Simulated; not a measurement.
# Rb3Pd: a trial structure relaxed, part 2 of 3

Aim: relax Rb3Pd from this start, anti-BiF3 (D0_3) type (Fm-3m, No. 225), and see where it ends.

DFT PBE, scalar-relativistic, plane waves, PAW.

## (3) Full relaxation

File input.yaml:

```yaml
crystal:
  lattice:
    - [0.0, 4.8629637524, 4.8629637524]
    - [4.8629637524, 0.0, 4.8629637524]
    - [4.8629637524, 4.8629637524, 0.0]
  atoms:
    - { symbol: Rb, position: [0.5, 0.5, 0.5] }
    - { symbol: Rb, position: [0.25, 0.25, 0.25] }
    - { symbol: Rb, position: [0.75, 0.75, 0.75] }
    - { symbol: Pd, position: [0.0, 0.0, 0.0] }
basis:
  ecutwfc: 420
kpoints:
  mp_grid: { grid: [8, 8, 8] }
hamiltonian:
  xc: pbe
scf:
  occupations: { method: gaussian, width: 0.1 }
output:
  forces: true
  stress: true
  eigenvalues: true
  write_density: true
  write_potential: true
  elf: true
  volumetric_format: npy
relax:
  adjacent_minimum: "off"
  f_tol: 0.01
  max_steps: 80
  cell: { stress_tol: 0.05 }
```

Launch:

```bash
> dft run input.yaml --threads 1 --pin off --max-ram 2560MiB --backend cpu --events-out ev --progress --plain --runs-dir out
```

The log of the run:

```text
Warning: RAYON_NUM_THREADS=1 ignored (pool sized by the plan → 1); use --threads N
Engine: dft, x86_64-unknown-linux-gnu
Pseudopotentials: kind: paw
Pseudopotential: Rb, paw, valence charge 9, recommended cutoff 420 eV (normal), Rb.paw
Pseudopotential: Pd, paw, valence charge 18, recommended cutoff 420 eV (normal), Pd.paw
Functional definition: PBE
  parameter kappa = 0.804
  parameter beta = 0.06672455060314922
  exchange = pbe_x(kappa = kappa, mu = beta*pi^2/3)
  correlation = pbe_c(beta = beta)
Crystal: 4 atoms, lattice volume = 230.003 Å³
Basis set: ecut = 420 eV, 4573 PW (Γ), exchange–correlation on 96×96×96 points (8 copies of the dense FFT grid, shifted against one another)
Bands: 27, of which v1, the nominal top of the filled ones, is band 23 counted from 1 (22 counted from 0)
Symmetry: 48 space group operations
Space group: Fm-3m (ITA 225), of the structure as read, at distance tolerance 6.1e-5 Å
k-points: 29 of 512
Non-local potential: Rb, projectors of the file, l = 0: 3, l = 1: 2, l = 2: 2
Non-local potential: Pd, projectors of the file, l = 0: 2, l = 1: 2, l = 2: 2, l = 3: 1
PAW form: soft (Blöchl's): semilocal exchange-correlation on the pseudo side does not see the compensation charge
PAW one-centre angular grid: Rb, 110 points (default); XC on 64 Gauss nodes
PAW one-centre angular grid: Pd, 590 points (default); XC on 64 Gauss nodes
Initial density: superposition of atomic densities (neutral atoms: chi_scale 0, normalization atom), corrected by the library's trained network
Initial wavefunctions: pseudopotential atomic-orbital guess
Functional: x = pbe(κ = 0.804, μ = 0.2195149727645171), c = pbe(β = 0.06672455060314922)
SCF iter   1: F=—  HF=-16773.781112 eV  |F-HF|=—  |Δ(HF+E_count)|=         —  Δρ=1.41e-3  dr2=5.16e-3  ethr=1.77e-3  ⟨swp⟩=6.1  Hψ=3461  notcnv=0
preconditioner: auto → Kerker (q_TF=auto, 2.079 Å⁻¹)  [metal: Δε(μ)=0.019 eV  Ē_g=9.338 eV  σ=0.100 eV  W_gap=0.10  n_scr=26 (ndim 8)  ℏωp=13.6 eV  f_vac=0.000  D(μ)=4.34/eV (n_scr^D=26)]
SCF iter   2: F=—  HF=-16773.782811 eV  |F-HF|=—  |Δ(HF+E_count)|=   1.70e-3  Δρ=5.88e-4  dr2=1.16e-3  ethr=1.15e-5  ⟨swp⟩=2.9  Hψ=1687  notcnv=0
SCF iter   3: F=—  HF=-16773.783216 eV  |F-HF|=—  |Δ(HF+E_count)|=   4.04e-4  Δρ=3.28e-4  dr2=6.09e-4  ethr=2.58e-6  ⟨swp⟩=2.0  Hψ=869  notcnv=0
SCF iter   4: F=—  HF=-16773.783275 eV  |F-HF|=—  |Δ(HF+E_count)|=   5.88e-5  Δρ=1.36e-4  dr2=9.27e-5  ethr=1.35e-6  ⟨swp⟩=2.0  Hψ=979  notcnv=0
SCF iter   5: F=—  HF=-16773.783141 eV  |F-HF|=—  |Δ(HF+E_count)|=   1.34e-4  Δρ=4.58e-5  dr2=8.25e-6  ethr=2.06e-7  ⟨swp⟩=2.0  Hψ=970  notcnv=0
SCF iter   6: F=—  HF=-16773.783142 eV  |F-HF|=—  |Δ(HF+E_count)|=   1.11e-6  Δρ=1.23e-5  dr2=1.20e-6  ethr=1.83e-8  ⟨swp⟩=2.0  Hψ=1426  notcnv=0
SCF iter   7: F=—  HF=-16773.783142 eV  |F-HF|=—  |Δ(HF+E_count)|=   9.35e-8  Δρ=6.63e-6  dr2=3.17e-7  ethr=2.67e-9  ⟨swp⟩=2.1  Hψ=986  notcnv=0
SCF iter   8: F=-16773.783142 eV  HF=-16773.783142 eV  |F-HF|=7.31e-10  |Δ(HF+E_count)|=   2.02e-8  Δρ=1.42e-6  dr2=1.37e-8  ethr=2.22e-10  ⟨swp⟩=11.5  Hψ=5573  notcnv=0
SCF 1 converged in 8 iterations: F = -16773.783142 eV  dr2 = 1.37e-8
relax step   1: F+E_penalty+E_count = -16773.78314188 eV  Δ(F+E_penalty+E_count) = +0.000e0 eV  max|allowed force component| = 6.072e-18 eV/Å  Δτ_max = 0.0000 Å  P = -1.019 GPa  Ω = 230.003 Å³  (8 SCF iters, dr2 threshold 1.00e-7 eV, accepted)
Crystal: 4 atoms, lattice volume = 222.518 Å³
Basis set: ecut = 420 eV, 4285 PW (Γ), exchange–correlation on 96×96×96 points (8 copies of the dense FFT grid, shifted against one another)
Initial density: handed on by an earlier stage of this run
Initial wavefunctions: those handed on with the density
iter 1 solved again at ethr=3.05e-4 eV; its pass at ethr=3.10e-3 eV (dr2=1.37e-1 eV) is discarded
SCF iter   1: F=—  HF=-16773.844823 eV  |F-HF|=—  |Δ(HF+E_count)|=         —  Δρ=5.02e-3  dr2=1.29e-1  ethr=3.05e-4  ⟨swp⟩=1.0  Hψ=3956  notcnv=0
preconditioner: auto → Kerker (q_TF=auto, 2.090 Å⁻¹)  [metal: Δε(μ)=0.016 eV  Ē_g=9.307 eV  σ=0.100 eV  W_gap=0.09  n_scr=26 (ndim 8)  ℏωp=13.9 eV  f_vac=0.000  D(μ)=4.33/eV (n_scr^D=26)]
SCF iter   2: F=—  HF=-16773.831901 eV  |F-HF|=—  |Δ(HF+E_count)|=   1.29e-2  Δρ=1.49e-3  dr2=1.63e-2  ethr=2.87e-4  ⟨swp⟩=2.0  Hψ=886  notcnv=0
SCF iter   3: F=—  HF=-16773.829600 eV  |F-HF|=—  |Δ(HF+E_count)|=   2.30e-3  Δρ=5.05e-4  dr2=2.33e-3  ethr=3.62e-5  ⟨swp⟩=1.8  Hψ=820  notcnv=0
SCF iter   4: F=—  HF=-16773.829203 eV  |F-HF|=—  |Δ(HF+E_count)|=   3.97e-4  Δρ=1.17e-4  dr2=5.66e-5  ethr=5.18e-6  ⟨swp⟩=2.0  Hψ=968  notcnv=0
SCF iter   5: F=—  HF=-16773.829064 eV  |F-HF|=—  |Δ(HF+E_count)|=   1.39e-4  Δρ=3.34e-5  dr2=4.99e-6  ethr=1.26e-7  ⟨swp⟩=2.0  Hψ=986  notcnv=0
SCF iter   6: F=-16773.829064 eV  HF=-16773.829064 eV  |F-HF|=1.48e-7  |Δ(HF+E_count)|=   1.13e-7  Δρ=9.09e-6  dr2=1.98e-7  ethr=8.89e-10  ⟨swp⟩=10.7  Hψ=6824  notcnv=0
SCF 2 converged in 6 iterations: F = -16773.829064 eV  dr2 = 1.98e-7
relax step   2: F+E_penalty+E_count = -16773.82906421 eV  Δ(F+E_penalty+E_count) = -4.592e-2 eV  max|allowed force component| = 6.187e-17 eV/Å  Δτ_max = 0.0000 Å  P = -0.936 GPa  Ω = 222.518 Å³  energy of the carried Pulay correction = +1.846e-4 eV  (6 SCF iters, dr2 threshold 4.00e-7 eV, accepted)
Crystal: 4 atoms, lattice volume = 191.209 Å³
Basis set: ecut = 420 eV, 3719 PW (Γ), exchange–correlation on 96×96×96 points (8 copies of the dense FFT grid, shifted against one another)
SCF iter   1: F=—  HF=-16774.285075 eV  |F-HF|=—  |Δ(HF+E_count)|=         —  Δρ=2.85e-2  dr2=3.50e0  ethr=3.10e-3  ⟨swp⟩=6.2  Hψ=3426  notcnv=0
preconditioner: auto → Kerker (q_TF=auto, 2.144 Å⁻¹)  [metal: Δε(μ)=0.072 eV  Ē_g=9.321 eV  σ=0.100 eV  W_gap=0.39  n_scr=26 (ndim 8)  ℏωp=15.0 eV  f_vac=0.000  D(μ)=4.46/eV (n_scr^D=26)]
SCF iter   2: F=—  HF=-16774.050786 eV  |F-HF|=—  |Δ(HF+E_count)|=   2.34e-1  Δρ=1.23e-2  dr2=7.79e-1  ethr=3.10e-3  ⟨swp⟩=1.3  Hψ=1030  notcnv=0  defer=2
SCF iter   3: F=—  HF=-16773.973187 eV  |F-HF|=—  |Δ(HF+E_count)|=   7.76e-2  Δρ=3.58e-3  dr2=8.56e-2  ethr=1.73e-3  ⟨swp⟩=1.9  Hψ=869  notcnv=0  defer=5
SCF iter   4: F=—  HF=-16773.960526 eV  |F-HF|=—  |Δ(HF+E_count)|=   1.27e-2  Δρ=6.29e-4  dr2=2.62e-3  ethr=1.90e-4  ⟨swp⟩=1.6  Hψ=1034  notcnv=0  defer=5
SCF iter   5: F=—  HF=-16773.960325 eV  |F-HF|=—  |Δ(HF+E_count)|=   2.01e-4  Δρ=3.22e-4  dr2=3.16e-4  ethr=5.82e-6  ⟨swp⟩=2.0  Hψ=970  notcnv=0  defer=5
SCF iter   6: F=—  HF=-16773.960193 eV  |F-HF|=—  |Δ(HF+E_count)|=   1.32e-4  Δρ=7.99e-5  dr2=3.20e-5  ethr=7.02e-7  ⟨swp⟩=2.0  Hψ=961  notcnv=0  defer=5
SCF iter   7: F=—  HF=-16773.960194 eV  |F-HF|=—  |Δ(HF+E_count)|=   1.02e-6  Δρ=2.29e-5  dr2=2.84e-6  ethr=7.12e-8  ⟨swp⟩=2.0  Hψ=966  notcnv=0  defer=5
SCF iter   8: F=—  HF=-16773.960194 eV  |F-HF|=—  |Δ(HF+E_count)|=   1.93e-9  Δρ=1.03e-5  dr2=5.86e-7  ethr=8.89e-10  ⟨swp⟩=13.7  Hψ=6482  notcnv=0
SCF iter   9: F=-16773.960194 eV  HF=-16773.960194 eV  |F-HF|=1.10e-8  |Δ(HF+E_count)|=   9.50e-8  Δρ=1.67e-6  dr2=2.04e-8  ethr=8.89e-10  ⟨swp⟩=9.7  Hψ=5049  notcnv=0
SCF 3 converged in 9 iterations: F = -16773.960194 eV  dr2 = 2.04e-8
relax step   3: F+E_penalty+E_count = -16773.96019390 eV  Δ(F+E_penalty+E_count) = -1.311e-1 eV  max|allowed force component| = 7.748e-17 eV/Å  Δτ_max = 0.0000 Å  P = -0.305 GPa  Ω = 191.209 Å³  energy of the carried Pulay correction = +1.028e-3 eV  (9 SCF iters, dr2 threshold 4.00e-7 eV, accepted)
Crystal: 4 atoms, lattice volume = 179.085 Å³
Basis set: ecut = 420 eV, 3479 PW (Γ), exchange–correlation on 96×96×96 points (8 copies of the dense FFT grid, shifted against one another)
iter 1 solved again at ethr=9.52e-4 eV; its pass at ethr=3.10e-3 eV (dr2=4.28e-1 eV) is discarded
SCF iter   1: F=—  HF=-16774.022874 eV  |F-HF|=—  |Δ(HF+E_count)|=         —  Δρ=1.06e-2  dr2=4.34e-1  ethr=9.52e-4  ⟨swp⟩=1.0  Hψ=4120  notcnv=0
preconditioner: auto → Kerker (q_TF=auto, 2.167 Å⁻¹)  [metal: Δε(μ)=0.080 eV  Ē_g=9.470 eV  σ=0.100 eV  W_gap=0.43  n_scr=26 (ndim 8)  ℏωp=15.4 eV  f_vac=0.000  D(μ)=4.05/eV (n_scr^D=26)]
SCF iter   2: F=—  HF=-16773.977084 eV  |F-HF|=—  |Δ(HF+E_count)|=   4.58e-2  Δρ=3.17e-3  dr2=5.27e-2  ethr=9.52e-4  ⟨swp⟩=2.0  Hψ=918  notcnv=0
SCF iter   3: F=—  HF=-16773.969522 eV  |F-HF|=—  |Δ(HF+E_count)|=   7.56e-3  Δρ=1.11e-3  dr2=7.89e-3  ethr=1.17e-4  ⟨swp⟩=1.1  Hψ=992  notcnv=0
SCF iter   4: F=—  HF=-16773.968146 eV  |F-HF|=—  |Δ(HF+E_count)|=   1.38e-3  Δρ=2.64e-4  dr2=1.86e-4  ethr=1.75e-5  ⟨swp⟩=2.0  Hψ=961  notcnv=0  defer=4
SCF iter   5: F=—  HF=-16773.967986 eV  |F-HF|=—  |Δ(HF+E_count)|=   1.61e-4  Δρ=7.15e-5  dr2=2.27e-5  ethr=4.13e-7  ⟨swp⟩=2.0  Hψ=972  notcnv=0  defer=4
SCF iter   6: F=—  HF=-16773.967985 eV  |F-HF|=—  |Δ(HF+E_count)|=   7.87e-7  Δρ=1.73e-5  dr2=7.85e-7  ethr=5.05e-8  ⟨swp⟩=2.0  Hψ=960  notcnv=0  defer=4
SCF iter   7: F=-16773.967986 eV  HF=-16773.967986 eV  |F-HF|=1.56e-8  |Δ(HF+E_count)|=   6.21e-7  Δρ=5.72e-6  dr2=1.18e-7  ethr=5.15e-10  ⟨swp⟩=12.8  Hψ=6509  notcnv=0
SCF 4 converged in 7 iterations: F = -16773.967986 eV  dr2 = 1.18e-7
relax step   4: F+E_penalty+E_count = -16773.96798558 eV  Δ(F+E_penalty+E_count) = -7.792e-3 eV  max|allowed force component| = 1.041e-16 eV/Å  Δτ_max = 0.0000 Å  P = +0.132 GPa  Ω = 179.085 Å³  energy of the carried Pulay correction = +1.390e-3 eV  (7 SCF iters, dr2 threshold 2.32e-7 eV, accepted)
Crystal: 4 atoms, lattice volume = 182.591 Å³
Basis set: ecut = 420 eV, 3527 PW (Γ), exchange–correlation on 96×96×96 points (8 copies of the dense FFT grid, shifted against one another)
iter 1 solved again at ethr=6.79e-5 eV; its pass at ethr=3.10e-3 eV (dr2=3.06e-2 eV) is discarded
SCF iter   1: F=—  HF=-16773.974023 eV  |F-HF|=—  |Δ(HF+E_count)|=         —  Δρ=2.82e-3  dr2=3.16e-2  ethr=6.79e-5  ⟨swp⟩=1.0  Hψ=3886  notcnv=0
preconditioner: auto → Kerker (q_TF=auto, 2.160 Å⁻¹)  [metal: Δε(μ)=0.091 eV  Ē_g=9.556 eV  σ=0.100 eV  W_gap=0.48  n_scr=26 (ndim 8)  ℏωp=15.3 eV  f_vac=0.000  D(μ)=4.11/eV (n_scr^D=26)]
SCF iter   2: F=—  HF=-16773.970253 eV  |F-HF|=—  |Δ(HF+E_count)|=   3.77e-3  Δρ=1.83e-3  dr2=4.87e-3  ethr=6.79e-5  ⟨swp⟩=2.0  Hψ=957  notcnv=0
SCF iter   3: F=—  HF=-16773.969469 eV  |F-HF|=—  |Δ(HF+E_count)|=   7.84e-4  Δρ=4.30e-4  dr2=6.15e-4  ethr=1.08e-5  ⟨swp⟩=2.0  Hψ=938  notcnv=0
SCF iter   4: F=—  HF=-16773.969321 eV  |F-HF|=—  |Δ(HF+E_count)|=   1.49e-4  Δρ=1.02e-4  dr2=1.99e-5  ethr=1.37e-6  ⟨swp⟩=2.0  Hψ=967  notcnv=0
SCF iter   5: F=—  HF=-16773.969203 eV  |F-HF|=—  |Δ(HF+E_count)|=   1.18e-4  Δρ=2.43e-5  dr2=3.29e-6  ethr=4.42e-8  ⟨swp⟩=2.0  Hψ=1439  notcnv=0
SCF iter   6: F=—  HF=-16773.969202 eV  |F-HF|=—  |Δ(HF+E_count)|=   5.83e-7  Δρ=4.73e-6  dr2=6.94e-8  ethr=7.30e-9  ⟨swp⟩=2.0  Hψ=968  notcnv=0
SCF iter   7: F=-16773.969202 eV  HF=-16773.969202 eV  |F-HF|=3.39e-9  |Δ(HF+E_count)|=   2.59e-8  Δρ=1.71e-6  dr2=8.30e-9  ethr=9.72e-11  ⟨swp⟩=10.4  Hψ=5648  notcnv=0
SCF 5 converged in 7 iterations: F = -16773.969202 eV  dr2 = 8.30e-9
relax step   5: F+E_penalty+E_count = -16773.96920225 eV  Δ(F+E_penalty+E_count) = -1.217e-3 eV  max|allowed force component| = 8.731e-17 eV/Å  Δτ_max = 0.0000 Å  P = -0.009 GPa  Ω = 182.591 Å³  energy of the carried Pulay correction = +1.283e-3 eV  (7 SCF iters, dr2 threshold 4.38e-8 eV, accepted)
Basis set: ecut = 420 eV, 3527 PW (Γ), exchange–correlation on 90×90×90 points (8 copies of the dense FFT grid, shifted against one another)
Initial wavefunctions: pseudopotential atomic-orbital guess (no wavefunctions were taken with the density)
iter 1 solved again at ethr=3.34e-7 eV; its pass at ethr=3.10e-3 eV (dr2=1.50e-4 eV) is discarded
SCF iter   1: F=—  HF=-16773.967094 eV  |F-HF|=—  |Δ(HF+E_count)|=         —  Δρ=2.08e-4  dr2=1.22e-5  ethr=3.34e-7  ⟨swp⟩=3.3  Hψ=5772  notcnv=0
preconditioner: auto → Kerker (q_TF=auto, 2.160 Å⁻¹)  [metal: Δε(μ)=0.090 eV  Ē_g=9.530 eV  σ=0.100 eV  W_gap=0.47  n_scr=26 (ndim 8)  ℏωp=15.3 eV  f_vac=0.000  D(μ)=4.10/eV (n_scr^D=26)]
SCF iter   2: F=—  HF=-16773.967112 eV  |F-HF|=—  |Δ(HF+E_count)|=   1.80e-5  Δρ=1.08e-4  dr2=7.15e-6  ethr=2.71e-8  ⟨swp⟩=2.0  Hψ=1434  notcnv=0
SCF iter   3: F=—  HF=-16773.967118 eV  |F-HF|=—  |Δ(HF+E_count)|=   5.79e-6  Δρ=4.62e-5  dr2=2.82e-6  ethr=1.59e-8  ⟨swp⟩=2.0  Hψ=968  notcnv=0
SCF iter   4: F=—  HF=-16773.967217 eV  |F-HF|=—  |Δ(HF+E_count)|=   9.93e-5  Δρ=6.63e-6  dr2=5.89e-8  ethr=6.27e-9  ⟨swp⟩=2.0  Hψ=1392  notcnv=0
SCF iter   5: F=—  HF=-16773.967217 eV  |F-HF|=—  |Δ(HF+E_count)|=   4.81e-8  Δρ=4.47e-7  dr2=4.84e-10  ethr=1.31e-10  ⟨swp⟩=2.0  Hψ=974  notcnv=0
SCF iter   6: F=—  HF=-16773.967217 eV  |F-HF|=—  |Δ(HF+E_count)|=  1.46e-11  Δρ=1.38e-7  dr2=1.24e-10  ethr=1.00e-12  ⟨swp⟩=7.1  Hψ=3984  notcnv=0
SCF iter   7: F=-16773.967217 eV  HF=-16773.967217 eV  |F-HF|=3.64e-12  |Δ(HF+E_count)|=  1.46e-11  Δρ=5.88e-8  dr2=1.05e-11  ethr=1.00e-12  ⟨swp⟩=6.6  Hψ=3581  notcnv=0
SCF 6 converged in 7 iterations: F = -16773.967217 eV  dr2 = 1.05e-11
relax step   6: F+E_penalty+E_count = -16773.96721689 eV  Δ(F+E_penalty+E_count) = +1.985e-3 eV  max|allowed force component| = 8.731e-17 eV/Å  Δτ_max = 0.0000 Å  P = -0.008 GPa  Ω = 182.591 Å³  stress off target by 8.11e-3 GPa  SCF on the basis re-selected at this cell (its energy is not comparable with the rows above)  (7 SCF iters)
basis re-selected at this cell: Δ(F+E_penalty+E_count) = +1.985e-3 eV, ΔP = +0.001 GPa vs the last step (what re-selecting the basis moved, of the pressure what is left beyond the Pulay correction that the steps carried, after the strain that the cell walked since its last selection, with what the two solves' SCF thresholds leave and, on support functions, any second-order correction that the steps lacked; it is no measure of the basis error at this ecutwfc). The dense FFT grid was sized anew with the basis: this SCF ran on 45×45×45 points, the steps before it on 48×48×48, so part of this shift can come from that change (see relax.cell in the input reference). This SCF's stress stands 8.11e-3 GPa from its target on what of the cell is left free (relax.cell.stress_tol is 5.00e-2 GPa) and its largest allowed force component is 8.73e-17 eV/Å (relax.f_tol is 1.00e-2 eV/Å): within both
SCF converged after 7 iterations
Free energy (F): -16773.967217 eV
Harris-Foulkes:  -16773.967217 eV  (|F-HF|=3.64e-12)
Internal energy: -16773.946701 eV  (E = F + TS)
E sigma→0 (E₀):  -16773.956959 eV
Entropy (-TS):   -0.020516 eV (-5.129 meV/atom)
Fermi energy:    5.359147 eV
--- Per-component energies (eV) ---
  E_band       = -634.678319
  E_kinetic    = 1092.370015
  E_local      = -5229.410249  (includes V_loc(G=0)·N_el)
  E_nonlocal   = 739.509858
  E_hartree    = 1912.760894
  E_xc         = -557.931990
  E_vxc        = -618.776160  (∫ρ·V_xc dr)
  E_paw        = -11606.302564  (= ΣΔE_a)
  E_vpaw       = -443.893617  (= ΣTr[D̂ρ^β])
  E_aug_tail   = 0.000203  (compensation charges beyond the density's cutoff)
  E_ewald      = -3124.942867
  E_smearing   = -0.020516  (= −TS)
  E_closure    = -0.000000  (closes the sum)
  Σ components = -16773.967217   (vs F -16773.967217, Δ=0.00e0)
--- Forces (eV/Å), atoms counted from 1 ---
  atom   1  Rb     0.00000000    -0.00000000     0.00000000
  atom   2  Rb     0.00000000     0.00000000     0.00000000
  atom   3  Rb    -0.00000000    -0.00000000    -0.00000000
  atom   4  Pd     0.00000000    -0.00000000     0.00000000
  max |Σ_I F_I| component: 6.94e-18 eV/Å
--- Stress (GPa, compression-positive) ---
       -0.008107       0.000000       0.000000
        0.000000      -0.008107       0.000000
        0.000000       0.000000      -0.008107
  P = ⅓ Tr σ = -0.0081 GPa (-0.081 kbar)
--- Band table (eV; the first three rows and the last of 29) ---
  k-point 0: bands = ["-77.4686", "-43.2343", "-43.2343", "-43.2343", "-23.8293", "-23.0922", "-23.0764", "-7.9746", "-7.9746", "-7.9746", "-7.2755", "-7.2755", "-7.2755", "-7.1083", "-7.1083", "-7.1083", "2.6497", "4.0469", "4.0469", "4.1396", "4.1396", "4.1396", "6.9477", "6.9477", "6.9477", "7.3933", "7.3933"]
  k-point 1: bands = ["-77.4686", "-43.2343", "-43.2343", "-43.2343", "-23.8289", "-23.0919", "-23.0771", "-7.9780", "-7.9780", "-7.9770", "-7.2680", "-7.2680", "-7.2598", "-7.1244", "-7.1122", "-7.1122", "2.7697", "4.0579", "4.0579", "4.1302", "4.1403", "4.1403", "6.5596", "6.8519", "6.8519", "7.5748", "7.5748"]
  k-point 2: bands = ["-77.4686", "-43.2343", "-43.2343", "-43.2343", "-23.8281", "-23.0907", "-23.0792", "-7.9863", "-7.9863", "-7.9811", "-7.2488", "-7.2488", "-7.2237", "-7.1630", "-7.1232", "-7.1232", "3.1069", "4.0837", "4.0837", "4.1132", "4.1423", "4.1423", "5.8908", "6.7416", "6.7416", "7.8763", "7.9024"]
  k-point 28: bands = ["-77.4686", "-43.2343", "-43.2343", "-43.2343", "-23.8261", "-23.0861", "-23.0861", "-8.0297", "-7.9847", "-7.9847", "-7.3039", "-7.2036", "-7.1652", "-7.1652", "-7.1279", "-7.1267", "4.0319", "4.0633", "4.0633", "4.1289", "4.1568", "4.2791", "5.7284", "5.7284", "6.1395", "7.4298", "8.0206"]
--- Relaxed structure (5 steps of the walk, 5 accepted, 1 SCFs on fresh bases) ---
  F+E_penalty+E_count = -16773.96721689 eV   max|allowed force component| = 8.731e-17 eV/Å   (the final SCF, on the basis selected at the relaxed cell)
  cell:  # Å, volume = 182.5909 Å³
    - [1.0190744065791185e-34, 4.502803934065599, 4.502803934065599]
    - [4.502803934065599, -7.19721299646502e-34, 4.502803934065599]
    - [4.502803934065599, 4.502803934065599, 9.490130411268034e-34]
  atoms:
    - { symbol: Rb, position: [0.5, 0.5, 0.5] }
    - { symbol: Rb, position: [0.25, 0.25, 0.25] }
    - { symbol: Rb, position: [0.7499999999999999, 0.7499999999999999, 0.7500000000000001] }
    - { symbol: Pd, position: [-4.277545359429236e-35, 8.836134989007829e-35, -7.227221002097737e-35] }
```

Wall time 43 s (1 thread of Intel Xeon 6975P-C (Granite Rapids), shared host); peak memory 0.55 GiB.

The steps of the relaxation:

| step | E - E(step 1) (eV/cell) | largest force component (eV/Å) | pressure (GPa) | volume (Å³) |
| --- | --- | --- | --- | --- |
| 1 | 0.0000 | 0.0000 | -1.02 | 230.00 |
| 2 | -0.0459 | 0.0000 | -0.94 | 222.52 |
| 3 | -0.1771 | 0.0000 | -0.30 | 191.21 |
| 4 | -0.1848 | 0.0000 | 0.13 | 179.09 |
| 5 | -0.1861 | 0.0000 | -0.01 | 182.59 |
| 6 | -0.1841 | 0.0000 | -0.01 | 182.59 |

Step 1 is the start. Step 6 repeats the geometry before it on a plane-wave basis chosen anew for that cell, so its energy need not be comparable with the rows above.

Lengths and angles in the start's conventional setting:

|  | before | after | change |
| --- | --- | --- | --- |
| a (Å) | 9.726 | 9.006 | -7.4 % |
| b (Å) | 9.726 | 9.006 | -7.4 % |
| c (Å) | 9.726 | 9.006 | -7.4 % |
| volume (Å³/atom) | 57.50 | 45.65 | -20.6 % |
| shortest distance (Å) | 4.211 | 3.900 | -7.4 % |
| space group (0.01 Å) | Fm-3m | Fm-3m | same |

Forces and stress were held to the start's 48 operations: a distortion of lower symmetry was not tested.

The maps below are laid out on this run's own conventional cell (a, b, c = 9.006, 9.006, 9.006 Å).

Density in a lattice plane of the grid's cell (edges 9.01 and 9.01 Å, at 0.000 of the third edge), which holds Rb and Pd.

Values in e/Å³, 12 rows by 12 columns:
```
 2.83  0.53  0.07  0.03  0.04  0.48  1.44  0.48  0.04  0.03  0.07  0.53
 0.11  0.07  0.04  0.02  0.02  0.04  0.08  0.04  0.02  0.02  0.04  0.07
 0.03  0.03  0.02  0.02  0.02  0.03  0.03  0.03  0.02  0.02  0.02  0.03
 0.08  0.04  0.02  0.02  0.04  0.07  0.11  0.07  0.04  0.02  0.02  0.04
 1.44  0.48  0.04  0.03  0.07  0.53  2.83  0.53  0.07  0.03  0.04  0.48
 0.88  1.44  0.08  0.03  0.11  2.83 13.92  2.83  0.11  0.03  0.08  1.44
 1.44  0.48  0.04  0.03  0.07  0.53  2.83  0.53  0.07  0.03  0.04  0.48
 0.08  0.04  0.02  0.02  0.04  0.07  0.11  0.07  0.04  0.02  0.02  0.04
 0.03  0.03  0.02  0.02  0.02  0.03  0.03  0.03  0.02  0.02  0.02  0.03
 0.11  0.07  0.04  0.02  0.02  0.04  0.08  0.04  0.02  0.02  0.04  0.07
 2.83  0.53  0.07  0.03  0.04  0.48  1.44  0.48  0.04  0.03  0.07  0.53
13.92  2.83  0.11  0.03  0.08  1.44  0.88  1.44  0.08  0.03  0.11  2.83
```
Columns run along the first of these edges and rows up along the second, over one cell in 12 and 12 even steps from the bottom left corner. Atoms in the plane (fractional): Rb at (0.00, 0.50), Rb at (0.50, 0.00), Pd at (0.00, 0.00), Pd at (0.50, 0.50).

ELF in the same plane.

Ten even steps from '0' (0.00) to '9' (0.87):
```
564223201699699610232246
432233200279997200233223
222332100013331000123322
333321000000000000012333
222210001222222210001222
000000012333333321000000
331000123322222332100013
997200233223432233200279
699610232246564223201699
059810232355255323201895
699610232246564223201699
997200233223432233200279
331000123322222332100013
000000012333333321000000
222210001222222210001222
333321000000000000012333
222332100013331000123322
432233200279997200233223
564223201699699610232246
255323201895059810232355
```
Columns run along the first of these edges and rows up along the second, over one cell in 24 and 20 even steps from the bottom left corner. Atoms in the plane (fractional): Rb at (0.00, 0.50), Rb at (0.50, 0.00), Pd at (0.00, 0.00), Pd at (0.50, 0.50).

Both are smooth fields of the valence electrons: close to the nuclei they are not physical.

[end of part 2 of 3]
